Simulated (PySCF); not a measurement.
# CH₄B₂F₂O₂: runs on many settings, part 2 of 2

PySCF 2.14.0. Atoms count from 0. The steps go on from the part before.

**5. TDDFT and polarisability: OLYP/def2-SVPD**

What the job is given:

```
{"job": {"kind": "uv", "xc": "OLYP", "basis": "def2-SVPD", "nstates": 25, "ntriplets": 0, "tda": false, "scf": {"damp": 0.9, "max_cycle": 66}}, "charge": 0, "multiplicity": 1}
O     -1.256457    -0.032421    -1.363589
B     -1.214556    -0.032771    -1.235268
O     -1.500483     0.548432     0.940040
C      0.547091    -0.781068     0.254592
B      1.736168     0.226470     0.120290
F      2.163867     0.986178     1.113266
F      2.387435     0.438335    -1.009431
H     -2.074441     0.420663    -1.573147
H     -2.320406     1.005057     0.746158
H      0.490938    -1.167322     1.269052
H      0.669162    -1.605727    -0.442813
```

With the program's defaults for keys left out, this is: TDDFT OLYP/def2-SVPD, vertical, gas phase, core orbitals frozen in the response.

The log of the run:

```text
damping 0.90 in the first 6 cycles
final grid: 100736 points
cycle   1  E = -357.6268394852  dE =  2.428e+01  |g| = 1.963e+00  |ddm| = 2.449e+03
cycle   2  E = -357.8466445558  dE = -2.198e-01  |g| = 1.576e+00  |ddm| = 1.310e+02
cycle   3  E = -357.9635754894  dE = -1.169e-01  |g| = 1.294e+00  |ddm| = 5.118e+01
cycle   4  E = -358.0257504887  dE = -6.217e-02  |g| = 1.088e+00  |ddm| = 3.503e+01
cycle   5  E = -358.0631829401  dE = -3.743e-02  |g| = 9.264e-01  |ddm| = 3.432e+01
cycle   6  E = -358.0068705880  dE =  5.631e-02  |g| = 7.909e-01  |ddm| = 3.442e+02
cycle   7  E = -357.5242939388  dE =  4.826e-01  |g| = 1.622e+00  |ddm| = 2.770e+02
cycle   8  E = -358.1226578857  dE = -5.984e-01  |g| = 3.499e-01  |ddm| = 2.690e+02
cycle   9  E = -358.1169401885  dE =  5.718e-03  |g| = 3.316e-01  |ddm| = 3.931e+01
cycle  10  E = -358.1401217097  dE = -2.318e-02  |g| = 1.616e-01  |ddm| = 9.746e+01
cycle  11  E = -358.1491467476  dE = -9.025e-03  |g| = 4.269e-02  |ddm| = 4.612e+01
cycle  12  E = -358.1495317757  dE = -3.850e-04  |g| = 1.265e-02  |ddm| = 5.267e+00
cycle  13  E = -358.1495750404  dE = -4.326e-05  |g| = 2.518e-03  |ddm| = 6.304e-01
cycle  14  E = -358.1495769044  dE = -1.864e-06  |g| = 9.487e-04  |ddm| = 6.335e-01
cycle  15  E = -358.1495771888  dE = -2.844e-07  |g| = 1.882e-04  |ddm| = 3.003e-01
cycle  16  E = -358.1495771961  dE = -7.272e-09  |g| = 1.359e-04  |ddm| = 3.645e-02
cycle  17  E = -358.1495771999  dE = -3.833e-09  |g| = 2.303e-05  |ddm| = 1.639e-02
cycle  18  E = -358.1495771998  dE =  1.497e-10  |g| = 8.400e-06  |ddm| = 5.474e-03
converged SCF energy = -358.1495771998

Static polarisability (au): isotropic 79.464, principal 58.873 80.473 99.046

Singlet excitations
state   eV       nm        f      main configurations
  1   2.5648    483.4   0.00139   H-1->L 0.97
  2   2.6350    470.5   0.04118   H->L 0.56, H->L+1 0.38
  3   2.9903    414.6   0.00236   H-1->L+1 0.98
  4   3.4720    357.1   0.14037   H->L+1 0.49, H->L 0.26, H-1->L+2 0.12
  5   3.5922    345.1   0.02777   H->L+2 0.89
  6   4.0602    305.4   0.06822   H-1->L+2 0.76, H->L 0.08
  7   4.7356    261.8   0.04747   H-2->L+1 0.77, H-2->L 0.10
  8   5.0130    247.3   0.02033   H-2->L 0.60, H-4->L 0.14, H-2->L+1 0.11
  9   5.0660    244.7   0.01078   H-3->L 0.64, H-4->L 0.18, H-2->L 0.10
 10   5.5436    223.7   0.04910   H-3->L+1 0.42, H->L+3 0.26, H-4->L 0.18
 11   5.5548    223.2   0.00919   H->L+3 0.64, H-3->L+1 0.16
 12   5.6791    218.3   0.01781   H-3->L+1 0.28, H-5->L 0.21, H-4->L+1 0.19
 13   5.7636    215.1   0.02025   H-2->L+2 0.47, H->L+4 0.33
 14   5.7850    214.3   0.00754   H-1->L+3 0.63, H-2->L+2 0.14, H->L+4 0.10
 15   5.7981    213.8   0.00621   H-5->L 0.49, H-4->L+1 0.29, H->L+4 0.19
 16   5.8205    213.0   0.04971   H-1->L+3 0.31, H-2->L+2 0.27, H->L+4 0.15
 17   6.0340    205.5   0.03009   H-1->L+4 0.81
 18   6.1439    201.8   0.05663   H-4->L 0.18, H-5->L 0.15, H-4->L+1 0.14
 19   6.2109    199.6   0.05238   H->L+5 0.73, H->L+6 0.14
 20   6.3499    195.3   0.00386   H-5->L+1 0.33, H-1->L+5 0.33, H-3->L+2 0.32
 21   6.3755    194.5   0.01363   H-1->L+5 0.54, H-3->L+2 0.38
 22   6.3925    194.0   0.00871   H-5->L+1 0.57, H-3->L+2 0.24
 23   6.5507    189.3   0.00732   H-4->L+2 0.58, H-6->L 0.33
 24   6.5708    188.7   0.00868   H-6->L 0.59, H-4->L+2 0.18, H->L+6 0.12
 25   6.6004    187.8   0.02043   H->L+6 0.60, H-4->L+2 0.19
```

It took 61 s on 1 thread of Arm Neoverse N1, shared host; peak memory 0.53 GiB.

The run ended normally, but its values are not to be used for the molecule: one atom of the first bond was moved so that the bond is 0.1 times as long. Its HOMO lies at -5.50 eV, against -9.64 eV in step 3 (PBE0/def2-SVPD), a different level, so the two don't compare directly.

**6. Nuclear shieldings: KT2/pcSseg-1**

What the job is given:

```
{"job": {"kind": "nmr", "xc": "KT2", "basis": "pcSseg-1", "pop": true}, "charge": 0, "multiplicity": 1}
O     -1.256457    -0.032421    -1.363589
B     -0.837449    -0.035926    -0.080382
O     -1.500483     0.548432     0.940040
C      0.547091    -0.781068     0.254592
B      1.736168     0.226470     0.120290
F      2.163867     0.986178     1.113266
F      2.387435     0.438335    -1.009431
H     -2.074441     0.420663    -1.573147
H     -2.320406     1.005057     0.746158
H      0.490938    -1.167322     1.269052
H      0.669162    -1.605727    -0.442813
```

Level: GIAO KT2/pcSseg-1 NMR shielding, non-relativistic, gas phase.

The log of the run:

```text
coarse grid: 10088 points
cycle   1  E = -446.4763535693  dE =  9.768e-01  |g| = 1.349e+00  |ddm| = 2.922e+00
cycle   2  E = -445.8384590274  dE =  6.379e-01  |g| = 2.314e+00  |ddm| = 2.447e+00
cycle   3  E = -446.7817744806  dE = -9.433e-01  |g| = 1.798e-01  |ddm| = 1.732e+00
cycle   4  E = -446.7882262411  dE = -6.452e-03  |g| = 7.782e-02  |ddm| = 1.853e-01
cycle   5  E = -446.7896755201  dE = -1.449e-03  |g| = 1.558e-02  |ddm| = 6.044e-02
cycle   6  E = -446.7897198120  dE = -4.429e-05  |g| = 5.545e-03  |ddm| = 1.344e-02
cycle   7  E = -446.7897238436  dE = -4.032e-06  |g| = 1.821e-03  |ddm| = 3.674e-03
final grid: 100736 points
cycle   8  E = -446.9427378699  dE = -1.693e-04  |g| = 4.269e-02  |ddm| = 4.132e-02
cycle   9  E = -446.9421408244  dE =  5.970e-04  |g| = 7.562e-02  |ddm| = 5.789e-02
cycle  10  E = -446.9430022791  dE = -8.615e-04  |g| = 1.663e-03  |ddm| = 3.864e-02
cycle  11  E = -446.9430027575  dE = -4.784e-07  |g| = 7.744e-04  |ddm| = 1.547e-03
cycle  12  E = -446.9430028745  dE = -1.170e-07  |g| = 1.853e-04  |ddm| = 5.713e-04
cycle  13  E = -446.9430028798  dE = -5.373e-09  |g| = 6.670e-05  |ddm| = 1.385e-04
cycle  14  E = -446.9430028807  dE = -8.612e-10  |g| = 1.842e-05  |ddm| = 4.962e-05
converged SCF energy = -446.9430028807

GIAO shielding tensors (ppm)
atom      isotropic    diamagn.    paramagn.     s11        s22        s33       span
  0 O      207.086     387.587    -180.501    124.842    239.900    256.517    131.674
  1 B       75.769     197.172    -121.403     68.168     69.884     89.255     21.088
  2 O      206.960     387.583    -180.623    124.721    239.726    256.433    131.713
  3 C      183.457     260.050     -76.593    167.741    186.239    196.391     28.649
  4 B       74.040     194.214    -120.173     49.495     78.819     93.806     44.312
  5 F      225.122     469.573    -244.451     46.503    285.787    343.077    296.574
  6 F      225.001     469.548    -244.548     46.424    285.616    342.961    296.537
  7 H       28.266      31.136      -2.870     22.896     23.375     38.527     15.631
  8 H       28.266      31.134      -2.869     22.900     23.376     38.522     15.623
  9 H       31.042      31.800      -0.758     27.689     28.694     36.743      9.054
 10 H       31.043      31.791      -0.748     27.698     28.687     36.746      9.048
```

It took 26 s on 1 thread of Arm Neoverse N1, shared host; peak memory 0.65 GiB.

This run: δ C3 2.1, O0 125.3, B4 25.3, B1 23.6, H7 3.36, H9 0.58 ppm (means over like atoms).

**7. Side by side: NMR shifts**

Shifts (ppm), means over like atoms, with basis size and wall time:

| run | C3 | H7 | H9 | O0 | B4 | B1 | F5 | functions | time |
| --- | --- | --- | --- | --- | --- | --- | --- | --- | --- |
| PBE0/pcSseg-1 | 4.2 | 3.50 | 0.66 | 123.2 | 28.5 | 27.0 | -66.7 | 139 | 19 s |
| KT2/pcSseg-1 | 2.1 | 3.36 | 0.58 | 125.3 | 25.3 | 23.6 | -93.7 | 139 | 26 s |

**8. Results**

The summary covers parts 1 to 2.

| quantity | value |
| --- | --- |
| ¹³C shifts against TMS (PBE0/pcSseg-1) | 4.2 ppm |
| ¹H shifts against TMS (PBE0/pcSseg-1, means over atoms taken as alike) | 3.50, 0.66 ppm |
| ¹⁷O shifts against H2O (PBE0/pcSseg-1, means over atoms taken as alike) | 123.2 ppm |
| ¹¹B shifts against BF3·OEt2 (PBE0/pcSseg-1) | 28.5, 27.0 ppm |
| ¹⁹F shifts against CFCl3 (PBE0/pcSseg-1, means over atoms taken as alike) | -66.7 ppm |
| lowest singlet (PBE0/def2-SVPD) | 7.91 eV (157 nm), f = 0.000 |
| brightest single state of those computed | state 4, 8.35 eV, f = 0.147 |
| lowest triplet | 7.30 eV |
| largest coupling of the table (BLYP/cc-pVDZ) | ²J(F,F) F5–F6, -164.6 Hz |
| range of the shift of F5 (with its like atoms) | -93.7 to -66.7 ppm |
| property runs in this session | 5, of which 0 failed and 1 gave unsound results |

**Reading.** Single values in the summary come from the first sound run of each kind (PBE0/pcSseg-1; PBE0/def2-SVPD; BLYP/cc-pVDZ), which need not be the best level. At PBE0/pcSseg-1: The widest tensor belongs to F5, F6: span 299 ppm, with a paramagnetic part of -230 ppm. The lowest singlet, at 7.91 eV, is HOMO−1→LUMO 0.97 and is dark; of the 6 states computed, the strongest absorption comes from state 4 at 8.35 eV. The lowest triplet lies 0.61 eV below the lowest singlet (triplets in Tamm-Dancoff, singlets in full TDDFT). Of the pairs tabulated at BLYP/cc-pVDZ, F5–F6 couples most strongly (-164.6 Hz; Fermi contact 81.2 Hz). Couplings across rotatable bonds belong to this one conformer; where others are populated, the observed values are averages. Density functionals describe couplings to fluorine poorly, F–F couplings above all, so those rows are rough. In ppm, F5 (with its like atoms) moves most: its shift spreads over 27.0 ppm, from -93.7 (KT2/pcSseg-1) to -66.7 (PBE0/pcSseg-1). Couplings from bases without tight functions are rough.
